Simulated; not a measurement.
# TaTi: further runs on a relaxed guess, part 3 of 3

Aim: for this structure of TaTi, see whether it has a gap, which orbitals make up the states near it and how charge is shared, tighten the relaxation, test it by its phonons and repeat the electronic structure at other levels of theory.

DFT PBE, scalar-relativistic, plane waves, PAW. The steps go on from the part before.

### Step 5. Zone-centre modes

Contents of input.yaml:

```yaml
crystal:
  lattice:
    - [1.4390559176, -2.5816297749, 0.0]
    - [1.4390559176, 2.5816297749, 0.0]
    - [0.0, 0.0, 9.6392685013]
  atoms:
    - { symbol: Ti, position: [0.5, 0.5, 0.75] }
    - { symbol: Ti, position: [0.5, 0.5, 0.25] }
    - { symbol: Ta, position: [0.0, 0.5, 0.5] }
    - { symbol: Ta, position: [0.5, 0.0, 0.0] }
basis:
  ecutwfc: 420
kpoints:
  mp_grid: { grid: [18, 18, 6] }
hamiltonian:
  xc: pbe
scf:
  occupations: { method: fermi_dirac, width: 0.15 }
output:
  eigenvalues: true
phonons:
  method: dfpt
  eigenvectors: true
```

Started as:

```bash
dft run input.yaml --threads 1 --pin off --max-ram 2560MiB --backend cpu --events-out ev --progress --plain --runs-dir out
```

Standard output:

```text
Warning: RAYON_NUM_THREADS=1 ignored (pool sized by the plan → 1); use --threads N
band count auto-derived: 31 (N_el = 50.0; filled up to band 25; 30 by the electrons, moments and atoms)
zone centre: on kpoints.mp_grid the ground state, and the responses unless they are solved on pairs of k-points, stand on 656 of the mesh's 1944 k-points, reduced under 2 symmetry operations, with k and −k counted as one. Each operation leaves every solved displacement unchanged or reverses it
Engine: dft, x86_64-unknown-linux-gnu
Pseudopotentials: kind: paw
Pseudopotential: Ti, paw, valence charge 12, recommended cutoff 420 eV (normal), Ti.paw
Pseudopotential: Ta, paw, valence charge 13, recommended cutoff 420 eV (normal), Ta.paw
Functional definition: PBE
  parameter kappa = 0.804
  parameter beta = 0.06672455060314922
  exchange = pbe_x(kappa = kappa, mu = beta*pi^2/3)
  correlation = pbe_c(beta = beta)
Crystal: 4 atoms, lattice volume = 71.622 Å³
Basis set: ecut = 420 eV, 1381 PW (Γ), exchange–correlation on 40×40×144 points (8 copies of the dense FFT grid, shifted against one another)
Bands: 31, of which v1, the nominal top of the filled ones, is band 25 counted from 1 (24 counted from 0)
Symmetry: 8 space group operations
k-points: 656 of 1944 (irreducible under 2 space group operations, time reversal used)
Non-local potential: Ti, projectors of the file, l = 0: 3, l = 1: 2, l = 2: 3, l = 3: 1
Non-local potential: Ta, projectors of the file, l = 0: 3, l = 1: 2, l = 2: 2, l = 3: 1
PAW form: soft (Blöchl's): semilocal exchange-correlation on the pseudo side does not see the compensation charge
PAW one-centre angular grid: Ti, 590 points (default); XC on 64 Gauss nodes
PAW one-centre angular grid: Ta, 590 points (default); XC on 64 Gauss nodes
Initial density: superposition of atomic densities (neutral atoms: chi_scale 0, normalization atom), corrected by the library's trained network
Initial wavefunctions: pseudopotential atomic-orbital guess
Functional: x = pbe(κ = 0.804, μ = 0.2195149727645171), c = pbe(β = 0.06672455060314922)
SCF iter   1: F=—  HF=-24863.721791 eV  |F-HF|=—  |Δ(HF+E_count)|=         —  Δρ=5.14e-3  dr2=1.56e-2  ethr=1.77e-3  ⟨swp⟩=4.0  Hψ=79446  notcnv=0
preconditioner: auto → Kerker (q_TF=auto, 2.570 Å⁻¹)  [metal: Δε(μ)=0.003 eV  Ē_g=3.304 eV  σ=0.150 eV  W_gap=0.00  n_scr=16 (ndim 8)  ℏωp=18.6 eV  f_vac=0.000  D(μ)=5.60/eV (n_scr^D=64)]
SCF iter   2: F=—  HF=-24863.720127 eV  |F-HF|=—  |Δ(HF+E_count)|=   1.66e-3  Δρ=2.89e-3  dr2=4.93e-3  ethr=3.11e-5  ⟨swp⟩=1.1  Hψ=25645  notcnv=0
SCF iter   3: F=—  HF=-24863.719382 eV  |F-HF|=—  |Δ(HF+E_count)|=   7.45e-4  Δρ=4.34e-4  dr2=1.41e-4  ethr=9.86e-6  ⟨swp⟩=2.0  Hψ=25624  notcnv=0
SCF iter   4: F=—  HF=-24863.719363 eV  |F-HF|=—  |Δ(HF+E_count)|=   1.98e-5  Δρ=1.06e-4  dr2=4.55e-6  ethr=2.83e-7  ⟨swp⟩=2.0  Hψ=25934  notcnv=0
SCF iter   5: F=—  HF=-24863.719363 eV  |F-HF|=—  |Δ(HF+E_count)|=   4.46e-7  Δρ=1.52e-5  dr2=1.30e-7  ethr=9.10e-9  ⟨swp⟩=2.5  Hψ=32166  notcnv=0
SCF iter   6: F=—  HF=-24863.719363 eV  |F-HF|=—  |Δ(HF+E_count)|=   2.17e-8  Δρ=3.69e-6  dr2=8.33e-9  ethr=2.60e-10  ⟨swp⟩=2.1  Hψ=32712  notcnv=0
SCF iter   7: F=—  HF=-24863.719363 eV  |F-HF|=—  |Δ(HF+E_count)|=  2.47e-10  Δρ=6.39e-7  dr2=2.34e-10  ethr=1.67e-11  ⟨swp⟩=2.2  Hψ=27549  notcnv=0
SCF iter   8: F=—  HF=-24863.719363 eV  |F-HF|=—  |Δ(HF+E_count)|=  1.09e-11  Δρ=1.83e-7  dr2=3.37e-11  ethr=1.00e-12  ⟨swp⟩=1.1  Hψ=20888  notcnv=0
SCF iter   9: F=-24863.719363 eV  HF=-24863.719363 eV  |F-HF|=7.28e-12  |Δ(HF+E_count)|=  1.09e-11  Δρ=2.41e-8  dr2=2.08e-13  ethr=1.00e-12  ⟨swp⟩=5.2  Hψ=82265  notcnv=0
SCF 1 converged in 9 iterations: F = -24863.719363 eV  dr2 = 2.08e-13
DFPT response loops at Γ: preconditioner auto → Kerker (q_TF=auto, 2.570 Å⁻¹) (partly filled bands, converged f_vac=0.000); β = 1.00, the filter's whole step (`scf.mixing.beta` (0.50) is not read by the response loops under this deck's `scf.mixing.preconditioner`; to damp them name `kerker` or `kerker_dos`, under which they read `scf.mixing.beta`, and type it under 1.00, their step now; both keys bind the ground state too); Broyden in place of MSR1
the response loops of the zone centre start from zero, take more passes and end by a threshold: the memory limit or budget leaves too little room for the subspace of the ground state's own states beside the solves, or none could be made (phonons.method)
```

Wall time 5.9 min (1 thread of Intel Xeon 6975P-C (Granite Rapids), shared host).

Time ran out before the run ended; nothing from it is used below.

### Step 6. The same geometry with PBEsol

Contents of input.yaml:

```yaml
crystal:
  lattice:
    - [1.4465323194, -2.56041877, 0.0]
    - [1.4465323194, 2.56041877, 0.0]
    - [0.0, 0.0, 9.6245369398]
  atoms:
    - { symbol: Ti, position: [0.5, 0.5, 0.75] }
    - { symbol: Ti, position: [0.5, 0.5, 0.25] }
    - { symbol: Ta, position: [0.0, 0.5, 0.5] }
    - { symbol: Ta, position: [0.5, 0.0, 0.0] }
basis:
  ecutwfc: 420
kpoints:
  mp_grid: { grid: [18, 18, 6] }
  band_path:
    path:
      - [[0.0, 0.0, 0.0], [-0.5, 0.5, 0.0], [-0.32979474, 0.67020526, 0.0]]
      - [[0.32979474, 0.32979474, 0.0], [0.0, 0.0, 0.0], [0.0, 0.0, 0.5], [0.32979474, 0.32979474, 0.5]]
      - [[-0.32979474, 0.67020526, 0.5], [-0.5, 0.5, 0.5], [-0.5, 0.5, 0.0]]
      - [[0.0, 0.0, 0.0], [0.0, 0.5, 0.0], [0.0, 0.5, 0.5], [0.0, 0.0, 0.5], [-0.5, 0.5, 0.5]]
    npoints: 14
hamiltonian:
  xc: pbesol
scf:
  occupations: { method: gaussian, width: 0.1 }
  n_extra_bands: 10
output:
  forces: true
  stress: true
  eigenvalues: true
  populations: true
  dos: { projected: true, de: 0.02, nscf_kmesh: { grid: [22, 22, 8] } }
  bader: true
  write_density: true
  write_potential: true
  elf: true
  volumetric_format: npy
```

Started as:

```bash
dft run input.yaml --threads 1 --pin off --max-ram 2560MiB --backend cpu --events-out ev --progress --plain --runs-dir out
```

Standard output:

```text
Warning: RAYON_NUM_THREADS=1 ignored (pool sized by the plan → 1); use --threads N
scf.n_extra_bands = 10 over 25 filled bands (N_el = 50.0): the run solves 35 bands
Engine: dft, x86_64-unknown-linux-gnu
Pseudopotentials: kind: paw
Pseudopotential: Ti, paw, valence charge 12, recommended cutoff 420 eV (normal), Ti.paw
Pseudopotential: Ta, paw, valence charge 13, recommended cutoff 420 eV (normal), Ta.paw
Functional definition: PBEsol
  exchange = pbesol_x
  correlation = pbesol_c
Crystal: 4 atoms, lattice volume = 71.293 Å³
Basis set: ecut = 420 eV, 1389 PW (Γ), exchange–correlation on 40×40×144 points (8 copies of the dense FFT grid, shifted against one another)
Bands: 35, of which v1, the nominal top of the filled ones, is band 25 counted from 1 (24 counted from 0)
Symmetry: 8 space group operations
Space group: Cccm (ITA 66), of the structure as read, at distance tolerance 4.1e-5 Å
k-points: 364 of 1944
Non-local potential: Ti, projectors of the file, l = 0: 3, l = 1: 2, l = 2: 3, l = 3: 1
Non-local potential: Ta, projectors of the file, l = 0: 3, l = 1: 2, l = 2: 2, l = 3: 1
PAW form: soft (Blöchl's): semilocal exchange-correlation on the pseudo side does not see the compensation charge
PAW frozen core: Ti, regenerated for the run's functional, and the local potential with it (the file was generated under x = pbe(κ = 0.804, μ = 0.2195149727645171), c = pbe(β = 0.06672455060314922))
PAW frozen core: Ta, regenerated for the run's functional, and the local potential with it (the file was generated under x = pbe(κ = 0.804, μ = 0.2195149727645171), c = pbe(β = 0.06672455060314922))
PAW one-centre angular grid: Ti, 590 points (default); XC on 64 Gauss nodes
PAW one-centre angular grid: Ta, 590 points (default); XC on 64 Gauss nodes
Initial density: superposition of atomic densities (neutral atoms: chi_scale 0, normalization atom), corrected by the library's trained network
Initial wavefunctions: pseudopotential atomic-orbital guess
Functional: x = pbesol(κ = 0.804, μ = 0.12345679012345678), c = pbesol(β = 0.046)
SCF iter   1: F=—  HF=-24560.459400 eV  |F-HF|=—  |Δ(HF+E_count)|=         —  Δρ=9.59e-3  dr2=1.36e-1  ethr=1.77e-3  ⟨swp⟩=4.5  Hψ=47420  notcnv=0
preconditioner: auto → Kerker (q_TF=auto, 2.572 Å⁻¹)  [metal: Δε(μ)=0.000 eV  Ē_g=4.115 eV  σ=0.100 eV  W_gap=0.00  n_scr=16 (ndim 8)  ℏωp=18.7 eV  f_vac=0.000  D(μ)=4.94/eV (n_scr^D=52)]
SCF iter   2: F=—  HF=-24560.449951 eV  |F-HF|=—  |Δ(HF+E_count)|=   9.45e-3  Δρ=4.76e-3  dr2=3.13e-2  ethr=2.72e-4  ⟨swp⟩=1.0  Hψ=15660  notcnv=0  defer=10
SCF iter   3: F=—  HF=-24560.447160 eV  |F-HF|=—  |Δ(HF+E_count)|=   2.79e-3  Δρ=6.35e-4  dr2=3.12e-4  ethr=6.25e-5  ⟨swp⟩=1.2  Hψ=11849  notcnv=0  defer=10
SCF iter   4: F=—  HF=-24560.447105 eV  |F-HF|=—  |Δ(HF+E_count)|=   5.49e-5  Δρ=1.43e-4  dr2=2.03e-5  ethr=6.24e-7  ⟨swp⟩=2.0  Hψ=13933  notcnv=0  defer=10
SCF iter   5: F=—  HF=-24560.447104 eV  |F-HF|=—  |Δ(HF+E_count)|=   5.53e-7  Δρ=2.44e-5  dr2=2.62e-7  ethr=4.05e-8  ⟨swp⟩=2.0  Hψ=14475  notcnv=0  defer=57
SCF iter   6: F=-24560.447104 eV  HF=-24560.447104 eV  |F-HF|=1.90e-9  |Δ(HF+E_count)|=   5.09e-9  Δρ=4.27e-6  dr2=9.48e-9  ethr=2.00e-10  ⟨swp⟩=11.9  Hψ=77150  notcnv=0
SCF 1 converged in 6 iterations: F = -24560.447104 eV  dr2 = 9.48e-9
NSCF: frozen V_eff on 158 k-points
NSCF: frozen V_eff on 665 k-points
SCF converged after 6 iterations
Free energy (F): -24560.447104 eV
Harris-Foulkes:  -24560.447104 eV  (|F-HF|=1.90e-9)
Internal energy: -24560.420323 eV  (E = F + TS)
E sigma→0 (E₀):  -24560.433714 eV
Entropy (-TS):   -0.026782 eV (-6.695 meV/atom)
Fermi energy:    15.744692 eV
--- Per-component energies (eV) ---
  E_band       = -535.328490
  E_kinetic    = 1275.576454
  E_local      = -2760.450931  (includes V_loc(G=0)·N_el)
  E_nonlocal   = 54.068395
  E_hartree    = 1057.928327
  E_xc         = -626.486943
  E_vxc        = -649.529656  (∫ρ·V_xc dr)
  E_paw        = -18589.787815  (= ΣΔE_a)
  E_vpaw       = -570.848897  (= ΣTr[D̂ρ^β])
  E_aug_tail   = 0.000486  (compensation charges beyond the density's cutoff)
  E_ewald      = -4971.974356
  E_core_change = 0.706062  (= ΣΔE_core)
  E_smearing   = -0.026782  (= −TS)
  E_closure    = -0.000000  (closes the sum)
  Σ components = -24560.447104   (vs F -24560.447104, Δ=0.00e0)
--- Forces (eV/Å), atoms counted from 1 ---
  atom   1  Ti     0.00000000     0.00000000     0.00000000
  atom   2  Ti    -0.00000000    -0.00000000    -0.00000000
  atom   3  Ta    -0.00000000    -0.00000000     0.00000000
  atom   4  Ta     0.00000000    -0.00000000     0.00000000
  max |Σ_I F_I| component: 1.42e-29 eV/Å
--- Stress (GPa, compression-positive) ---
       -5.410416       0.000000       0.000000
        0.000000      -5.684713       0.000000
        0.000000       0.000000      -5.564793
  P = ⅓ Tr σ = -5.5533 GPa (-55.533 kbar)
--- Band table (eV; the first three rows and the last of 364) ---
  k-point 0: bands = ["-51.4449", "-51.4448", "-40.4933", "-40.4922", "-18.2217", "-18.0586", "-17.5379", "-17.5319", "-17.4475", "-17.4465", "-16.8625", "-16.6714", "-16.6141", "-16.6009", "-16.5926", "-16.5877", "8.5966", "9.7693", "11.5956", "12.3021", "14.9849", "15.6653", "15.9240", "16.3100", "16.5276", "16.5530", "16.8547", "17.0874", "17.0997", "17.2283", "17.5056", "17.5656", "17.6704", "17.8637", "18.2721"]
  k-point 1: bands = ["-51.4449", "-51.4448", "-40.4932", "-40.4923", "-18.2121", "-18.0711", "-17.5375", "-17.5323", "-17.4474", "-17.4466", "-16.8481", "-16.6829", "-16.6134", "-16.6020", "-16.5920", "-16.5879", "8.6524", "9.6457", "11.6969", "12.2834", "15.0579", "15.6637", "15.8859", "16.2769", "16.4746", "16.5324", "16.8670", "17.1012", "17.1796", "17.2619", "17.4740", "17.5344", "17.6557", "17.8105", "18.2713"]
  k-point 2: bands = ["-51.4449", "-51.4448", "-40.4930", "-40.4925", "-18.1849", "-18.1039", "-17.5364", "-17.5333", "-17.4473", "-17.4468", "-16.8103", "-16.7153", "-16.6112", "-16.6048", "-16.5908", "-16.5885", "8.8144", "9.3670", "11.9063", "12.2202", "15.2688", "15.6526", "15.8241", "16.0766", "16.3886", "16.4812", "16.9979", "17.1839", "17.3265", "17.3585", "17.3669", "17.4502", "17.5973", "17.6722", "18.2864"]
  k-point 363: bands = ["-51.3730", "-51.3730", "-40.4194", "-40.4194", "-18.4562", "-18.4562", "-17.9761", "-17.9761", "-17.6612", "-17.6612", "-17.0377", "-17.0377", "-16.7479", "-16.7479", "-16.6890", "-16.6890", "12.1662", "12.1662", "12.8332", "12.8332", "14.3010", "14.3010", "14.6943", "14.6943", "16.3581", "16.3581", "16.6404", "16.6404", "18.1887", "18.1887", "19.2261", "19.2261", "19.4474", "19.4474", "20.6020"]
--- Löwdin populations: 4 sites ---
  site symbol       q [e]
     0     Ti     11.7020
     1     Ti     11.7020
     2     Ta     13.0950
     3     Ta     13.0950
  spilling = 0.008119 (of n_electrons = 50.000000)
--- Bader charges: 4 sites ---
  site symbol  charge [e]  shift [e]
     0     Ti      0.5798     0.0024
     1     Ti      0.5798     0.0024
     2     Ta     -0.5798     0.0024
     3     Ta     -0.5798     0.0024
  estimated error of the sums over rays = 5.9e-4 e
```

It took 99 s on 1 thread of Intel Xeon 6975P-C (Granite Rapids), shared host; peak memory 1.3 GiB.

Per atom:

```csv
atom,Löwdin electrons,Bader charge (e),Bader volume (Å³)
Ti1,11.70,+0.58,13.9
Ti2,11.70,+0.58,13.9
Ta3,13.10,-0.58,21.7
Ta4,13.10,-0.58,21.7
```

The Löwdin counts miss 0.41 of the 50 electrons, which the atomic orbitals do not span, so they are no charges.

From bands.tsv, the levels nearest the Fermi level at the path's corners, in eV from the Fermi level:

```tsv
point	band 21	band 22	band 23	band 24	band 25	band 26	band 27	band 28
Γ	-0.76	-0.08	0.18	0.56	0.78	0.81	1.11	1.34
Y	-1.71	-1.53	-1.12	-0.88	-0.59	0.18	1.45	1.92
C0	-1.56	-1.38	-1.34	-1.12	-0.71	-0.32	0.51	0.53
Σ0	-1.56	-1.38	-1.34	-1.12	-0.71	-0.32	0.51	0.53
Γ	-0.76	-0.08	0.18	0.56	0.78	0.81	1.11	1.34
Z	-0.20	-0.20	0.09	0.09	0.67	0.67	1.45	1.45
A0	-1.52	-1.52	-1.31	-1.31	-0.54	-0.54	0.49	0.49
E0	-1.52	-1.52	-1.31	-1.31	-0.54	-0.54	0.49	0.49
T	-1.44	-1.44	-1.05	-1.05	0.61	0.61	0.90	0.90
Y	-1.71	-1.53	-1.12	-0.88	-0.59	0.18	1.45	1.92
Γ	-0.76	-0.08	0.18	0.56	0.78	0.81	1.11	1.34
S	-2.21	-1.51	-1.07	-0.18	0.38	0.84	0.95	1.93
R	-1.61	-1.36	-1.11	-1.07	0.56	1.00	1.01	1.27
Z	-0.20	-0.20	0.09	0.09	0.67	0.67	1.45	1.45
T	-1.44	-1.44	-1.05	-1.05	0.61	0.61	0.90	0.90
```

Counts of states by energy window (eV from the Fermi level), total and by projection:

```
from  to  total  Ti 4s  Ti 3d  Ta 6s  Ta 5d
  -7  -6   0.25   0.08   0.00   0.13   0.01
  -6  -5   0.50   0.13   0.01   0.29   0.03
  -5  -4   0.72   0.18   0.05   0.35   0.09
  -4  -3   2.27   0.45   0.34   0.45   0.95
  -3  -2   3.73   0.38   0.92   0.21   2.10
  -2  -1   4.38   0.10   1.62   0.11   2.39
  -1   0   6.11   0.12   2.87   0.15   2.64
   0   1   4.53   0.20   2.48   0.10   1.34
   1   2   4.09   0.04   2.50   0.05   1.35
```

The solved bands begin to run out at 2.5 eV, so nothing above is shown.

A further 32 or so states lie below the table's range.

Axes a, b and c in the maps are those of this run's conventional cell (a, b, c = 2.893, 5.121, 9.625 Å).

Density in a lattice plane of the grid's cell (edges 2.89 and 9.62 Å, at 0.000 of the third edge), which holds Ti.

Values in e/Å³, 12 rows by 6 columns:
```
 0.21  0.22  0.24  0.25  0.24  0.22
 0.17  0.20  0.56  1.32  0.56  0.20
 0.18  0.50  5.57 10.09  5.57  0.50
 0.17  0.20  0.56  1.33  0.56  0.20
 0.21  0.22  0.24  0.26  0.24  0.22
 0.28  0.30  0.31  0.29  0.31  0.30
 0.21  0.22  0.24  0.26  0.24  0.22
 0.17  0.20  0.56  1.33  0.56  0.20
 0.18  0.50  5.57 10.09  5.57  0.50
 0.17  0.20  0.56  1.32  0.56  0.20
 0.21  0.22  0.24  0.25  0.24  0.22
 0.28  0.30  0.31  0.29  0.31  0.30
```
Columns run along the first of these edges and rows up along the second, over one cell in 6 and 12 even steps from the bottom left corner. Atoms in the plane (fractional): Ti at (0.50, 0.75), Ti at (0.50, 0.25).

ELF in the same plane.

Ten even steps from ' ' (0.00) to '@' (0.64):
```
++++++******++++
################
##++::::==::::++
==::==@@@@@@==::
--::####  ####::
==::==@@@@@@==::
##++::::==::::++
################
++++++******++++
================
++++++******++++
################
##++::::==::::++
==::==@@@@@@==::
--::####  ####::
==::==@@@@@@==::
##++::::==::::++
################
++++++******++++
================
```
Columns run along the first of these edges and rows up along the second, over one cell in 8 and 20 even steps from the bottom left corner. Atoms in the plane (fractional): Ti at (0.50, 0.75), Ti at (0.50, 0.25).

Both are smooth fields of the valence electrons: close to the nuclei they are not physical.

Outside the cores ELF peaks at 0.59 between the atoms, 1.8 Å from Ta.

### Step 7. The levels side by side

```csv
level,gap (eV),pressure (GPa),CPU time,against the first
PBE,0.00,0.0,90 s,× 1
PBEsol,0.00,-5.6,99 s,× 1.1
```

All at the geometry relaxed with the first.

### Step 8. What came out

The summary covers parts 1 to 3.

```
                          quantity                 value
                               gap          none (metal)
         states at the Fermi level  5.10 per eV per cell
                     Bader charges  Ti +0.62, Ta -0.62 e
                      gap (PBEsol)          none (metal)
states at the Fermi level (PBEsol)  5.11 per eV per cell
            Bader charges (PBEsol)  Ti +0.58, Ta -0.58 e
```

**Reading.** Bands cross the Fermi level: a metal at this level of theory. Of the projected weight within 0.25 eV of the Fermi level, the largest part is Ti 3d (57 %) and Ta 5d (35 %). Bader charges reach 0.6 e, so charge transfer in this metal is moderate. All levels find a metal. At this fixed cell PBEsol gives -5.6 GPa, so it would relax to a smaller volume. These runs have no spin-orbit coupling; with Ta it would split and shift bands.
